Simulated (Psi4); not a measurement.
**BHLYP/aug-cc-pVDZ run of [BF4]− (tetrafluoroborate)**

What is the energy change on altering one bond length of [BF4]− (tetrafluoroborate) at BHLYP/aug-cc-pVDZ? 

The calculation is run with Psi4 1.11.

1 further run of the same task is left out (set aside as unsound or not needed).

## (1) The structure to begin with

[BF4]−: 5 atoms, total charge -1, spin state singlet. SMILES: `F[B-](F)(F)F`. The shape is that of a PBE0-D4/def2-TZVPD optimisation.

Bond lengths: F1–B2 1.406 Å, B2–F3 1.406 Å, B2–F4 1.406 Å, B2–F5 1.406 Å. Angles: F1–B2–F3 109.5°, F1–B2–F4 109.5°, F1–B2–F5 109.5°, F3–B2–F4 109.5°, F3–B2–F5 109.5°, F4–B2–F5 109.5°.

## (2) Energy and forces at BHLYP/aug-cc-pVDZ

bf4.dat reads:

```
memory 2200 MB

molecule m {
  -1 1
  F     -0.10790336    -0.07596699     2.65317548
  B      0.00000000     0.00000000     0.00018897
  F      1.79316112    -1.75933502    -0.86398278
  F     -2.38577923    -0.60301161    -1.00098793
  F      0.70052147     2.43831362    -0.78839374
  units au
  symmetry c1
  no_reorient
  no_com
}

set {
  basis                aug-cc-pVDZ
  puream               true
  e_convergence        1e-09
  d_convergence        1e-08
  scf_type             pk
  dft_radial_points    99
  dft_spherical_points 590
}

gradient('bhhlyp')
print_variables()
```

The run is started by

```console
psi4 -i bf4.dat -o bf4.out -n 1
```

bf4.out:

```text
[...]
  Running in c1 symmetry.
[...]
  Nuclear repulsion =  179.786669173934229
[...]
  Multiplicity = 1
[...]
  Nalpha       = 21
  Nbeta        = 21
[...]
    Number of basis functions: 115
[...]
   @RKS iter   1:  -424.26444611019377   -9.69739e-01   6.23500e-03 DIIS/ADIIS
[...]
   @RKS iter   9:  -424.43447543091617   -1.10845e-11   1.46442e-09 DIIS
[...]
    Orbital Energies [Eh]
    ---------------------
    Doubly Occupied:
       1A    -25.083873     2A    -25.083819     3A    -25.083815
       4A    -25.083812     5A     -7.007016     6A     -1.166436
       7A     -1.109047     8A     -1.108979     9A     -1.108970
      10A     -0.461080    11A     -0.396319    12A     -0.396294
      13A     -0.396290    14A     -0.310714    15A     -0.310711
      16A     -0.283495    17A     -0.283475    18A     -0.283473
      19A     -0.252899    20A     -0.252898    21A     -0.252875
[...]
  @RKS Final Energy:  -424.43447543091617
   => Energetics <=
    Nuclear Repulsion Energy =            179.7866691739342286
    One-Electron Energy =                -959.7901468128725355
    Two-Electron Energy =                 379.5039517257999933
    DFT Exchange-Correlation Energy =     -23.9349495177778522
    Empirical Dispersion Energy =           0.0000000000000000
    VV10 Nonlocal Energy =                  0.0000000000000000
    Total Energy =                       -424.4344754309161658
[...]
 Multipole Moments:
 ------------------------------------------------------------------------------------
     Multipole            Electronic (a.u.)      Nuclear  (a.u.)        Total (a.u.)
 ------------------------------------------------------------------------------------
 L = 1.  Multiply by 2.5417464519 to convert [e a0] to [Debye]
 Dipole X            :          0.0000263           -0.0000000            0.0000263
 Dipole Y            :         -0.0000455            0.0000000           -0.0000455
 Dipole Z            :          0.0013054           -0.0007559            0.0005495
 Magnitude           :                                                    0.0005521
[...]
  -Total Gradient:
     Atom            X                  Y                   Z
    ------   -----------------  -----------------  -----------------
       1        0.000034176507     0.000015936492    -0.000714609188
       2        0.000005608819    -0.000010877724     0.000105928639
       3       -0.000452044587     0.000451475142     0.000219356190
       4        0.000587846721     0.000151479886     0.000235538805
       5       -0.000168046964    -0.000595469577     0.000182301535
[...]
```

It took 55 s on 1 thread of Intel Xeon Platinum 8259CL at 2.50GHz (Skylake/Cascade Lake), shared host; peak memory 0.78 GiB.

## (3) The distorted shape, same level

job.py reads:

```python
import psi4

psi4.set_memory(2200000000)
psi4.set_num_threads(1)
psi4.set_output_file('run.log', False)

m = psi4.geometry("""
-1 1
F     -0.085652    -0.060301     2.105996
B      0.000000     0.000000     0.000100
F      0.948900    -0.931000    -0.457200
F     -1.262500    -0.319100    -0.529700
F      0.370700     1.290300    -0.417200
symmetry c1
no_reorient
no_com
""")

psi4.set_options({
    'basis': 'aug-cc-pVDZ',
    'puream': True,
    'e_convergence': 1e-09,
    'd_convergence': 1e-08,
    'scf_type': 'pk',
    'dft_radial_points': 99,
    'dft_spherical_points': 590,
})

energy_value, wavefunction = psi4.gradient('bhhlyp', return_wfn=True)
psi4.oeprop(wavefunction, 'WIBERG_LOWDIN_INDICES', 'MULLIKEN_CHARGES', 'MAYER_INDICES', title='BHHLYP')
print('gradient / Eh bohr^-1')
print(energy_value.np.round(6))
print(f'energy = {wavefunction.energy():.10f} Eh')
```

The run is started by

```console
python job.py
```

run.log (excerpt; [...] marks lines left out):

```text
[...]
  Running in c1 symmetry.
[...]
  Nuclear repulsion =  162.495189860720927
[...]
  Multiplicity = 1
[...]
  Nalpha       = 21
  Nbeta        = 21
[...]
    Number of basis functions: 115
[...]
   @RKS iter   1:  -424.14883178963629   -1.21386e+00   6.66072e-03 DIIS/ADIIS
[...]
   @RKS iter  11:  -424.35178848863922   -1.81899e-12   8.22836e-09 DIIS
[...]
  @RKS Final Energy:  -424.35178848863922
   => Energetics <=
    Nuclear Repulsion Energy =            162.4951898607209273
    One-Electron Energy =                -924.3891945983498317
    Two-Electron Energy =                 361.3839199764056502
    DFT Exchange-Correlation Energy =     -23.8417037274160286
    Empirical Dispersion Energy =           0.0000000000000000
    VV10 Nonlocal Energy =                  0.0000000000000000
    Total Energy =                       -424.3517884886392153
[...]
 Multipole Moments:
 ------------------------------------------------------------------------------------
     Multipole            Electronic (a.u.)      Nuclear  (a.u.)        Total (a.u.)
 ------------------------------------------------------------------------------------
 L = 1.  Multiply by 2.5417464519 to convert [e a0] to [Debye]
 Dipole X            :          0.5531702           -0.4855991            0.0675711
 Dipole Y            :          0.3893749           -0.3418685            0.0475064
 Dipole Z            :        -13.5986781           11.9384657           -1.6602124
 Magnitude           :                                                    1.6622659
[...]
  -Total Gradient:
     Atom            X                  Y                   Z
    ------   -----------------  -----------------  -----------------
       1       -0.002654350797    -0.001870458463     0.065281992716
       2       -0.000826281530    -0.000596199139     0.020565604892
       3        0.017204728840    -0.015459289015    -0.028431447639
       4       -0.020933045862    -0.004921997483    -0.029680287929
       5        0.007227094465     0.022855150278    -0.027732408602
[...]
  Mulliken Charges: (a.u.)
   Center  Symbol    Alpha    Beta     Spin     Total
       1     F     4.88403  4.88403  0.00000 -0.76805
       2     B     1.81507  1.81507  0.00000  1.36986
       3     F     4.76695  4.76695  0.00000 -0.53391
       4     F     4.76697  4.76697  0.00000 -0.53395
[...]
```

On the terminal:

```text
gradient / Eh bohr^-1
[[-0.002654 -0.00187   0.065282]
 [-0.000826 -0.000596  0.020566]
 [ 0.017205 -0.015459 -0.028431]
 [-0.020933 -0.004922 -0.02968 ]
 [ 0.007227  0.022855 -0.027732]]
energy = -424.3517884886 Eh
```

Run time: 50 s. Hardware: 1 thread of Intel Xeon Platinum 8259CL at 2.50GHz (Skylake/Cascade Lake), shared host; peak memory 0.77 GiB.

## (4) Outcome

At BHLYP/aug-cc-pVDZ:

| quantity | value |
| --- | --- |
| first shape: total energy | -424.43448 Eh |
| first shape: HOMO energy | -6.88 eV |
| first shape: LUMO energy | 4.50 eV |
| first shape: HOMO–LUMO gap (to an unbound level, set by the basis) | 11.38 eV |
| first shape: largest force on an atom | 0.037 eV/Å |
| distorted shape: total energy | -424.35179 Eh |
| distorted shape: HOMO energy | -5.42 eV |
| distorted shape: LUMO energy | 4.23 eV |
| distorted shape: HOMO–LUMO gap (to an unbound level, set by the basis) | 9.65 eV |
| distorted shape: largest force on an atom | 3.361 eV/Å |
| energy change with the F1–B2 bond stretched from 1.406 to 2.108 Å | 2.250 eV |

**Reading.** With the F1–B2 bond stretched from 1.406 to 2.108 Å the energy rises by 2.25 eV (52 kcal/mol). The first shape isn't relaxed at this level, so the change isn't measured from a minimum. Mulliken charges (distorted shape) run from -0.77 on F1 to +1.37 on B2; in a basis this large or diffuse they mean little.
